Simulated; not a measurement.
# CH6GeN2, SMILES N=[C](N)[GeH3]: vertical spin-state energies

Computed with an electronic-structure code, Python API.

Run as a notebook:

**Cell 1**
```python
from dataclasses import dataclass

import dft as az


@dataclass(frozen=True)
class Settings:
    basis_set: str = "cc-pVDZ"
    functional: str = "r2scan"
    vdw: str = "d3bj"
```

**Cell 2**
```python
opts = Settings()
```

**Cell 3**
```python
geometry_ang = [
    ("N", (-1.402, 0.8305, -0.3321)),
    ("C", (-0.2787, 0.3647, -0.1609)),
    ("N", (0.8655, 1.1596, -0.37)),
    ("Ge", (-0.044, -1.431, 0.4571)),
    ("H", (-1.5755, 1.8554, -0.6778)),
    ("H", (0.8295, 2.1662, -0.6754)),
    ("H", (1.8699, 0.7508, -0.1808)),
    ("H", (-1.2866, -2.2531, -0.0553)),
    ("H", (-0.0944, -1.4361, 2.0526)),
    ("H", (1.1996, -2.0583, -0.0545)),
]
system = az.Crystal.molecule()
for symbol, xyz in geometry_ang:
    system = system.atom(symbol, xyz)
```

**Cell 4**
```python
setup = system.calculation().basis(gaussian=opts.basis_set).functional(opts.functional, dispersion=opts.vdw)
found = {}
for unpaired in [0, 2]:
    r = setup.spin("collinear", total=unpaired).run(threads=1).report
    s = unpaired / 2
    found[unpaired] = r["free_energy_ev"]
    print(f"2S+1 = {unpaired + 1}: E = {found[unpaired]:.5f} eV, <S^2> = {abs(r['mean_field']['state']['spin_squared']):.3f} (pure state {s * (s + 1):.2f})")
lowest = min(found, key=found.get)
for unpaired, e in found.items():
    print(f"multiplicity {unpaired + 1}: {96.485332 * (e - found[lowest]):.1f} kJ/mol above the lowest")
```
Output:
```text
DeckWarning: the engine holds no damping parameters fitted to this dispersion correction and functional, so the run takes those fitted to r2scan beside the three-body term, which d3bj leaves out (hamiltonian.dispersion, under Limitations)
2S+1 = 1: E = -60628.41211 eV, <S^2> = 0.000 (pure state 0.00)
2S+1 = 3: E = -60623.84507 eV, <S^2> = 2.009 (pure state 2.00)
multiplicity 1: 0.0 kJ/mol above the lowest
multiplicity 3: 440.7 kJ/mol above the lowest
```

In order: multiplicity 1 (+0.00 eV) and multiplicity 3 (+4.57 eV), all at the one geometry.

Notes:
- Total energies depend on the basis set; only differences at equal settings carry meaning.
- Warnings are shown shortened and without file and line.
- The geometry is a force-field or estimated start, not a minimum of this method, and the basis set is short of its limit. All parts are taken at fixed geometry, without zero-point energy.
- A dispersion term here runs with damping parameters fitted for another variant or functional.
- Finished in 25 s on 1 thread of Intel(R) Xeon(R) Platinum 8488C (Sapphire Rapids) (shared host), peak memory 0.37 GiB.

(Lines on the test bed's own set-up are left out of the output.)
